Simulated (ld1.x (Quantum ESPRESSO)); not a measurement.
# Pseudopotential generation for sulfur: PAW, PBEsol

Aim: build the potential from the settings below, then test how well it stands in for the atom: other configurations, scattering, ghost states and the plane-wave cutoff that it needs.

The numbers are computed with ld1.x (Quantum ESPRESSO) 7.5 (PBEsol, scalar-relativistic, spin-unpolarised reference atom).

### 1 Settings

Typed settings, in words:

```
element                 : sulfur (S, Z = 16)
type                    : PAW
frozen core             : [He]
valence charge          : 14
reference configuration : 2s2 2p6 3s2 3p4
partial waves           : 2s (bound): rcut 0.80, rcutus 0.85 bohr; 3s (bound): rcut 0.80, rcutus 0.85 bohr; 2p (bound): rcut 0.70, rcutus 0.95 bohr; 3p (bound): rcut 0.70, rcutus 0.95 bohr; 3d channel at 0.3 Ry: rcut 0.70, rcutus 0.95 bohr
local potential         : all-electron potential smoothed inside 0.65 bohr (lloc = -1)
core correction         : Bessel-smoothed model core inside 0.65 bohr
augmentation charge     : BESSEL, radius 0.65 bohr
```

The outer shells as boxes (Hund's rule for the drawing; the calculation is spin-unpolarised):

```
[He] core
2s [↑↓]
2p [↑↓][↑↓][↑↓]
3s [↑↓]
3p [↑↓][↑ ][↑ ]
```

An earlier all-electron run gives the scale for the radii.

All-electron outer shells of the reference configuration (PBEsol, scalar-relativistic, ld1.x):

```tsv
shell	level (eV)	outermost node (bohr)	outermost maximum (bohr)
1s	-2401.74	–	0.06
2s	-211.24	0.13	0.39
2p	-156.32	–	0.33
3s	-17.19	0.60	1.40
3p	-6.98	0.58	1.61
```

### 2 The generation run

S.in

```
 &input
   title='S', zed=16., rel=1, dft='PBESOL', iswitch=3,
   config='[Ne] 3s2 3p4 3d-2',
   nld=3, rlderiv=1.05, eminld=-18.0, emaxld=5.0, deld=0.04
 /
 &inputp
   pseudotype=3, lpaw=.true., tm=.true., lloc=-1, rcloc=0.65,
   nlcc=.true., new_core_ps=.true., rcore=0.65,
   which_augfun='BESSEL', rmatch_augfun=0.65,
   file_pseudopw='S.UPF', file_wfcaegen='ae.wfc', file_wfcncgen='nc.wfc', file_beta='beta', file_chi='chi', file_wfcusgen='us.wfc'
 /
5
2S  1  0   2.00   0.00  0.80  0.85  0.0
3S  2  0   2.00   0.00  0.80  0.85  0.0
2P  2  1   6.00   0.00  0.70  0.95  0.0
3P  3  1   4.00   0.00  0.70  0.95  0.0
3D  3  2  -2.00   0.30  0.70  0.95  0.0
 &test
   configts(1)='2s2 2p6 3s2 3p4'
 /
```

Run with:

```
ld1.x < S.in > S.out
```

The output, S.out (without the banner and most projector matrices):

```text
     Program LD1 v.7.5

     !!!!!!!!!!!!!!!!!!! WARNING !!!!!!!!!!!!!!!!!!!!!!!
     Message from routine ld1_readin:
     US requires at least two energies per channel 3D
     !!!!!!!!!!!!!!!!!!!!!!!!!!!!!!!!!!!!!!!!!!!!!!!!!!!
     --------------------------- All-electron run ----------------------------

     S
     scalar relativistic calculation

     atomic number is 16.00
     dft =PBESOL   lsd =0 sic =0 latt =0  beta=0.20 tr2=1.0E-14
     Exchange-correlation= PBESOL
                           (   1   4  10   8   0   0   0)
     mesh =1151 r(mesh) =  99.72449 a.u. xmin = -7.00 dx = 0.01250
     1 Ry =  13.60569312 eV, c = 137.03599908

     n l     nl                  e(Ry)          e(Ha)          e(eV)
     1 0     1S 1( 2.00)      -176.5249       -88.2625     -2401.7438
     2 0     2S 1( 2.00)       -15.5260        -7.7630      -211.2416
     2 1     2P 1( 6.00)       -11.4892        -5.7446      -156.3181
     3 0     3S 1( 2.00)        -1.2637        -0.6319       -17.1941
     3 1     3P 1( 4.00)        -0.5129        -0.2564        -6.9783

     final scf error:  7.7E-15 reached in  23 iterations

     Etot =    -796.812305 Ry,    -398.406152 Ha,  -10841.183695 eV

     Ekin =     799.688449 Ry,     399.844224 Ha,   10880.315627 eV
     Encl =   -1901.229872 Ry,    -950.614936 Ha,  -25867.550195 eV
     Eh   =     354.340508 Ry,     177.170254 Ha,    4821.048206 eV
     Exc  =     -49.611389 Ry,     -24.805694 Ha,    -674.997333 eV

     normalization and overlap integrals

     s(1S/1S) =  1.000000  <r> =   0.0970  <r2> =    0.0127  r(max) =   0.0633
     s(2S/2S) =  1.000000  <r> =   0.4797  <r2> =    0.2739  r(max) =   0.3877
     s(2P/2P) =  1.000000  <r> =   0.4429  <r2> =    0.2454  r(max) =   0.3254
     s(3S/3S) =  1.000000  <r> =   1.6958  <r2> =    3.3492  r(max) =   1.4048
     s(3P/3P) =  1.000000  <r> =   2.0704  <r2> =    5.1661  r(max) =   1.6119

     ------------------------ End of All-electron run ------------------------

     --------------------- Generating PAW atomic setup --------------------

      Generating local potential from pseudized AE potential:
      Matching radius rcloc =   0.6500

      Local pseudo, rcloc= 0.655 Estimated cut-off energy=    55.47 Ry

      Computing core charge for nlcc:

       r > 0.66 : true rho core
      Core charge pseudized with two Bessel functions
      Integrated core pseudo-charge :   0.00
      Wfc-us  2S rcutus= 0.841  Estimated cut-off energy=    75.39 Ry
      Wfc-us  3S rcutus= 0.841  Estimated cut-off energy=   158.34 Ry
      Wfc-us  2P rcutus= 0.954  Estimated cut-off energy=    93.70 Ry
      Wfc-us  3P rcutus= 0.954  Estimated cut-off energy=    73.54 Ry
      Wfc-us  3D rcutus= 0.954  Estimated cut-off energy=   116.02 Ry

     Required augmentation: BESSEL   radius:    0.650000
     Suggested rho cutoff for augmentation: 231.18 Ry

     Estimated PAW energy = -322.419314 Ryd

     The PAW screened D coefficients
     2.79686     4.94331     0.00000     0.00000     0.00000
     4.94331     2.07177     0.00000     0.00000     0.00000
     0.00000     0.00000   -10.01726    -1.33122     0.00000
     0.00000     0.00000    -1.33122     0.15816     0.00000
     0.00000     0.00000     0.00000     0.00000    -0.07257

     The PAW descreened D coefficients (US)
     3.70517    -0.67693     0.00000     0.00000     0.00000
    -0.67693    -2.42545     0.00000     0.00000     0.00000
     0.00000     0.00000    11.66915     3.93289     0.00000
     0.00000     0.00000     3.93289     1.03759     0.00000
     0.00000     0.00000     0.00000     0.00000    -0.00256

     ------------------- End of pseudopotential generation -------------------

     [... the all-electron block is printed once more ...]


     Computing logarithmic derivative in   1.04726
     Computing logarithmic derivative in   1.04726
     Computing the partial wave expansion
     R is outside the sphere for l=    0 j= 0.00
     R is outside the sphere for l=    0 j= 0.00
     R is outside the sphere for l=    1 j= 0.00
     R is outside the sphere for l=    1 j= 0.00
     R is outside the sphere for l=    2 j= 0.00

     ---------------------- Testing the pseudopotential ----------------------

     S
     scalar relativistic calculation

     atomic number is 16.00   valence charge is 14.00
     dft = SLA  PW   PSX  PSC   lsd =0 sic =0 latt =0  beta=0.20 tr2=1.0E-14
     mesh =1151 r(mesh) =  99.72449 xmin = -7.00 dx = 0.01250

     n l     nl             e AE (Ry)        e PS (Ry)    De AE-PS (Ry)
     1 0     2S   1( 2.00)      -15.52597      -15.52536       -0.00061
     2 1     2P   1( 6.00)      -11.48917      -11.48844       -0.00073
     2 0     3S   1( 2.00)       -1.26374       -1.26370       -0.00004
     3 1     3P   1( 4.00)       -0.51289       -0.51285       -0.00004

     eps = 8.2E-15  iter =  7

     Etot =    -796.812305 Ry,    -398.406152 Ha,  -10841.183695 eV
     Etotps =  -322.418742 Ry,    -161.209371 Ha,   -4386.730459 eV

     Ekin =     311.768977 Ry,     155.884489 Ha,    4241.833029 eV
     Encl =    -792.391622 Ry,    -396.195811 Ha,  -10781.037238 eV
     Ehrt =     207.816272 Ry,     103.908136 Ha,    2827.484426 eV
     Ecxc =     -49.612370 Ry,     -24.806185 Ha,    -675.010676 eV
     (Ecc =      -0.000204 Ry,      -0.000102 Ha,      -0.002779 eV)

     ---------------------- End of pseudopotential test ----------------------
```

Wall time 1.3 s (1 thread, shared host). (Generation and the later configuration tests together.)

All-electron and pseudo partial waves u(r) = r·R(r), from the program's wave files:

```
r (bohr)    2s AE   2s PS
   0.047  -0.7049  0.2717
   0.095  -0.4229  0.5377
   0.142   0.1162  0.7763
   0.190   0.6434  0.9885
   0.237   1.0410  1.1581
   0.285   1.3095  1.2877
   0.332   1.4534  1.3697
   0.380   1.5049  1.4081
   0.427   1.4873  1.4045
   0.475   1.4222  1.3640
   0.522   1.3293  1.2949
   0.570   1.2181  1.2021
   0.617   1.1025  1.0975
   0.665   0.9842  0.9843
   0.712   0.8726  0.8737
   0.760   0.7657  0.7663
   0.807   0.6694  0.6695
   0.855   0.5804  0.5804
   0.902   0.5025  0.5025
   0.950   0.4320  0.4320
   0.997   0.3715  0.3715
   1.045   0.3175  0.3175
   1.092   0.2715  0.2715
   1.140   0.2309  0.2309
   1.187   0.1966  0.1966
   1.235   0.1665  0.1665
```

### 3 Configuration tests

S.test.in

```
 &input
   title='S', zed=16., rel=1, dft='PBESOL', iswitch=2,
   config='[Ne] 3s2 3p4 3d-2'
 /
 &test
   file_pseudo='S.UPF', nconf=8,
   configts(1)='2s2 2p6 3s2 3p4',
   configts(2)='2s2 2p6 3s2 3p3',
   configts(3)='2s2 2p6 3s2 3p2',
   configts(4)='2s2 2p6 3s2 3p1',
   configts(5)='2s2 2p6 3s2 3p0',
   configts(6)='2s2 2p6 3s1 3p5',
   configts(7)='2s2 2p6 3s2 3p4.3',
   configts(8)='2s2 2p6 3s2 3p3.5'
 /
```

Run with:

```
ld1.x < S.test.in > S.test.out
```

S.test.out, the pseudopotential blocks:

```text
     ---------------------- Testing the pseudopotential ----------------------

     S
     scalar relativistic calculation

     atomic number is 16.00   valence charge is 14.00
     dft =SLA  PW   PSX  PSC   lsd =0 sic =0 latt =0  beta=0.20 tr2=1.0E-14
     mesh =1151 r(mesh) =  99.72449 xmin = -7.00 dx = 0.01250

     n l     nl             e AE (Ry)        e PS (Ry)    De AE-PS (Ry)
     1 0     2S   1( 2.00)      -15.52597      -15.52536       -0.00061
     2 1     2P   1( 6.00)      -11.48917      -11.48844       -0.00073
     2 0     3S   1( 2.00)       -1.26374       -1.26370       -0.00004
     3 1     3P   1( 4.00)       -0.51289       -0.51285       -0.00004

     eps = 8.6E-15  iter =  7

     Etot =    -796.812305 Ry,    -398.406152 Ha,  -10841.183695 eV
     Etotps =  -322.418742 Ry,    -161.209371 Ha,   -4386.730463 eV

     Ekin =     311.768977 Ry,     155.884489 Ha,    4241.833027 eV
     Encl =    -792.391622 Ry,    -396.195811 Ha,  -10781.037241 eV
     Ehrt =     207.816272 Ry,     103.908136 Ha,    2827.484427 eV
     Ecxc =     -49.612370 Ry,     -24.806185 Ha,    -675.010676 eV
     (Ecc =      -0.000204 Ry,      -0.000102 Ha,      -0.002779 eV)

     ---------------------- End of pseudopotential test ----------------------

     ---------------------- Testing the pseudopotential ----------------------

     S
     [...]
     n l     nl             e AE (Ry)        e PS (Ry)    De AE-PS (Ry)
     1 0     2S   1( 2.00)      -16.38776      -16.38672       -0.00104
     2 1     2P   1( 6.00)      -12.35285      -12.35162       -0.00123
     2 0     3S   1( 2.00)       -2.02549       -2.02539       -0.00010
     3 1     3P   1( 3.00)       -1.23152       -1.23141       -0.00011

     eps = 1.9E-15  iter = 20

     Etot =    -795.949928 Ry,    -397.974964 Ha,  -10829.450459 eV
     Etotps =  -321.556373 Ry,    -160.778187 Ha,   -4374.997335 eV
     dEtot_ae =       0.862377 Ry
     dEtot_ps =       0.862369 Ry,   Delta E=       0.000008 Ry

     [...]
     ---------------------- End of pseudopotential test ----------------------

     ---------------------- Testing the pseudopotential ----------------------

     S
     [...]
     n l     nl             e AE (Ry)        e PS (Ry)    De AE-PS (Ry)
     1 0     2S   1( 2.00)      -17.41483      -17.41346       -0.00137
     2 1     2P   1( 6.00)      -13.38357      -13.38194       -0.00164
     2 0     3S   1( 2.00)       -2.88994       -2.88979       -0.00015
     3 1     3P   1( 2.00)       -2.05324       -2.05304       -0.00019

     eps = 4.8E-15  iter = 14

     Etot =    -794.315237 Ry,    -397.157619 Ha,  -10807.209364 eV
     Etotps =  -319.921732 Ry,    -159.960866 Ha,   -4352.756902 eV
     dEtot_ae =       2.497067 Ry
     dEtot_ps =       2.497011 Ry,   Delta E=       0.000057 Ry

     [...]
     ---------------------- End of pseudopotential test ----------------------

     ---------------------- Testing the pseudopotential ----------------------

     S
     [...]
     n l     nl             e AE (Ry)        e PS (Ry)    De AE-PS (Ry)
     1 0     2S   1( 2.00)      -18.58643      -18.58530       -0.00112
     2 1     2P   1( 6.00)      -14.56087      -14.55945       -0.00143
     2 0     3S   1( 2.00)       -3.83436       -3.83425       -0.00011
     3 1     3P   1( 1.00)       -2.95719       -2.95704       -0.00015

     eps = 4.0E-15  iter = 12

     Etot =    -791.816308 Ry,    -395.908154 Ha,  -10773.209701 eV
     Etotps =  -317.422847 Ry,    -158.711423 Ha,   -4318.757841 eV
     dEtot_ae =       4.995996 Ry
     dEtot_ps =       4.995896 Ry,   Delta E=       0.000101 Ry

     [...]
     ---------------------- End of pseudopotential test ----------------------

     ---------------------- Testing the pseudopotential ----------------------

     S
     [...]
     n l     nl             e AE (Ry)        e PS (Ry)    De AE-PS (Ry)
     1 0     2S   1( 2.00)      -19.88997      -19.89068        0.00071
     2 1     2P   1( 6.00)      -15.87241      -15.87288        0.00047
     2 0     3S   1( 2.00)       -4.84003       -4.84033        0.00031
     3 1     3P   1( 0.00)       -3.92563       -3.92603        0.00040

     eps = 7.9E-15  iter = 12

     Etot =    -788.379601 Ry,    -394.189800 Ha,  -10726.450912 eV
     Etotps =  -313.985881 Ry,    -156.992940 Ha,   -4271.995538 eV
     dEtot_ae =       8.432704 Ry
     dEtot_ps =       8.432861 Ry,   Delta E=      -0.000157 Ry

     [...]
     ---------------------- End of pseudopotential test ----------------------

     ---------------------- Testing the pseudopotential ----------------------

     S
     [...]
     n l     nl             e AE (Ry)        e PS (Ry)    De AE-PS (Ry)
     1 0     2S   1( 2.00)      -15.63144      -15.63130       -0.00014
     2 1     2P   1( 6.00)      -11.59347      -11.59359        0.00013
     2 0     3S   1( 1.00)       -1.31351       -1.31335       -0.00015
     3 1     3P   1( 5.00)       -0.55342       -0.55338       -0.00004

     eps = 3.5E-15  iter = 22

     Etot =    -796.056770 Ry,    -398.028385 Ha,  -10830.904127 eV
     Etotps =  -321.663252 Ry,    -160.831626 Ha,   -4376.451491 eV
     dEtot_ae =       0.755534 Ry
     dEtot_ps =       0.755491 Ry,   Delta E=       0.000044 Ry

     [...]
     ---------------------- End of pseudopotential test ----------------------

     ---------------------- Testing the pseudopotential ----------------------

     S
     [...]
     n l     nl             e AE (Ry)        e PS (Ry)    De AE-PS (Ry)
     1 0     2S   1( 2.00)      -15.30528      -15.30478       -0.00050
     2 1     2P   1( 6.00)      -11.26822      -11.26762       -0.00060
     2 0     3S   1( 2.00)       -1.06098       -1.06095       -0.00003
     3 1     3P   1( 4.30)       -0.32252       -0.32250       -0.00002

     eps = 6.6E-15  iter = 22

     Etot =    -796.937269 Ry,    -398.468634 Ha,  -10842.883919 eV
     Etotps =  -322.543708 Ry,    -161.271854 Ha,   -4388.430707 eV
     dEtot_ae =      -0.124964 Ry
     dEtot_ps =      -0.124966 Ry,   Delta E=       0.000002 Ry

     [...]
     ---------------------- End of pseudopotential test ----------------------

     ---------------------- Testing the pseudopotential ----------------------

     S
     [...]
     n l     nl             e AE (Ry)        e PS (Ry)    De AE-PS (Ry)
     1 0     2S   1( 2.00)      -15.93430      -15.93348       -0.00082
     2 1     2P   1( 6.00)      -11.89824      -11.89727       -0.00097
     2 0     3S   1( 2.00)       -1.62982       -1.62976       -0.00007
     3 1     3P   1( 3.50)       -0.85756       -0.85749       -0.00007

     eps = 5.4E-15  iter = 12

     Etot =    -796.471035 Ry,    -398.235518 Ha,  -10836.540485 eV
     Etotps =  -322.077472 Ry,    -161.038736 Ha,   -4382.087244 eV
     dEtot_ae =       0.341270 Ry
     dEtot_ps =       0.341270 Ry,   Delta E=      -0.000001 Ry

     [...]
     ---------------------- End of pseudopotential test ----------------------
```

Energies count from the reference configuration 2s2 2p6 3s2 3p4; the error is all-electron less pseudo.

```csv
valence configuration,charge,ΔE all-electron (eV),error AE − PS (meV)
2s2 2p6 3s2 3p3,+1,11.733,+0.1
2s2 2p6 3s2 3p2,+2,33.974,+0.8
2s2 2p6 3s2 3p1,+3,67.974,+1.4
2s2 2p6 3s2 3p0,+4,114.733,-2.1
2s2 2p6 3s1 3p5,0,10.280,+0.6
2s2 2p6 3s2 3p4.3,-0.3,-1.700,0.0
2s2 2p6 3s2 3p3.5,+0.5,4.643,0.0
```

### 4 Scattering by logarithmic derivatives

Taken from the files of the generation run. The phase is arctan(r·u′/u) with u = r·R, unwrapped, with energies in Ry. A pole is an energy at which the radial function vanishes at the test radius. The pseudo phase is shifted by a multiple of π to meet the all-electron one at the reference energy. Levels narrower than the energy grid can be missing from the poles. Left out: s, where the overlap operator is not positive , so their phases aren't trusted. The last column is the largest difference on the grid between −1 and +1 Ry.

| channel | radius (bohr) | reference (Ry) | poles AE | poles PS | window around the reference with phases within 0.05 rad (Ry) | largest difference near zero (rad) |
| --- | --- | --- | --- | --- | --- | --- |
| p | 1.05 | -0.51 | -10.84 | -10.84 | below 4.3 | 0.001 |
| d | 1.05 | 0.30 | none | none | the whole range | 0.000 |

Phases (rad) along the scan:

```
E (Ry)    p AE    p PS    d AE    d PS
-18.00   1.296   1.296   1.349   1.349
-17.04   1.280   1.279   1.343   1.343
-16.08   1.258   1.258   1.336   1.337
-15.12   1.227   1.226   1.329   1.330
-14.16   1.175   1.173   1.322   1.322
-13.20   1.054   1.052   1.313   1.314
-12.24   0.414   0.411   1.304   1.304
-11.28  -1.407  -1.407   1.294   1.294
-10.32  -1.663  -1.664   1.282   1.283
 -9.36  -1.747  -1.748   1.270   1.270
 -8.40  -1.795  -1.796   1.255   1.255
 -7.44  -1.832  -1.833   1.238   1.238
 -6.48  -1.864  -1.865   1.218   1.218
 -5.52  -1.897  -1.898   1.195   1.195
 -4.56  -1.931  -1.932   1.167   1.167
 -3.60  -1.970  -1.971   1.132   1.132
 -2.64  -2.017  -2.017   1.089   1.089
 -1.68  -2.074  -2.074   1.033   1.033
 -0.72  -2.147  -2.147   0.957   0.957
  0.24  -2.244  -2.245   0.852   0.852
  1.20  -2.380  -2.381   0.697   0.698
  2.16  -2.573  -2.580   0.463   0.463
  3.12  -2.848  -2.868   0.117   0.119
  4.08  -3.201  -3.244  -0.309  -0.305
```

### 5 Cutoff and ghost test in a Bessel basis

This step uses the generator's waves and projectors in a separate script. Basis: spherical Bessel functions vanishing at 20 bohr, q² up to the cutoff; potential fixed at the reference.

No cutoffs are read. The overlap operator is not positive in s (lowest eigenvalue -0.008), so the test is not defined there. The ghost test is not conclusive.

### 6 Outcome

| quantity | value |
| --- | --- |
| cutoffs | not determined |
| bound ghosts | not determined |
| largest test error (AE − PS) | -2.1 meV, for 2s2 2p6 3s2 3p0 |
| largest phase difference near zero energy, channels read | 0.001 rad |
| lowest eigenvalue of the overlap (Bessel basis) | -0.008 (s) |

What this shows: The overlap operator is not positive definite in s, so a plane-wave run would break down once the basis is large enough. The worst unpolarised test, 2s2 2p6 3s2 3p0, is off by 2.1 meV on 114.7 eV; by total energies transferability rates as very good. No cutoffs are read. Ghosts could not be judged. Near zero energy the phases of the channels with partial waves that could be evaluated agree within 0.001 rad.
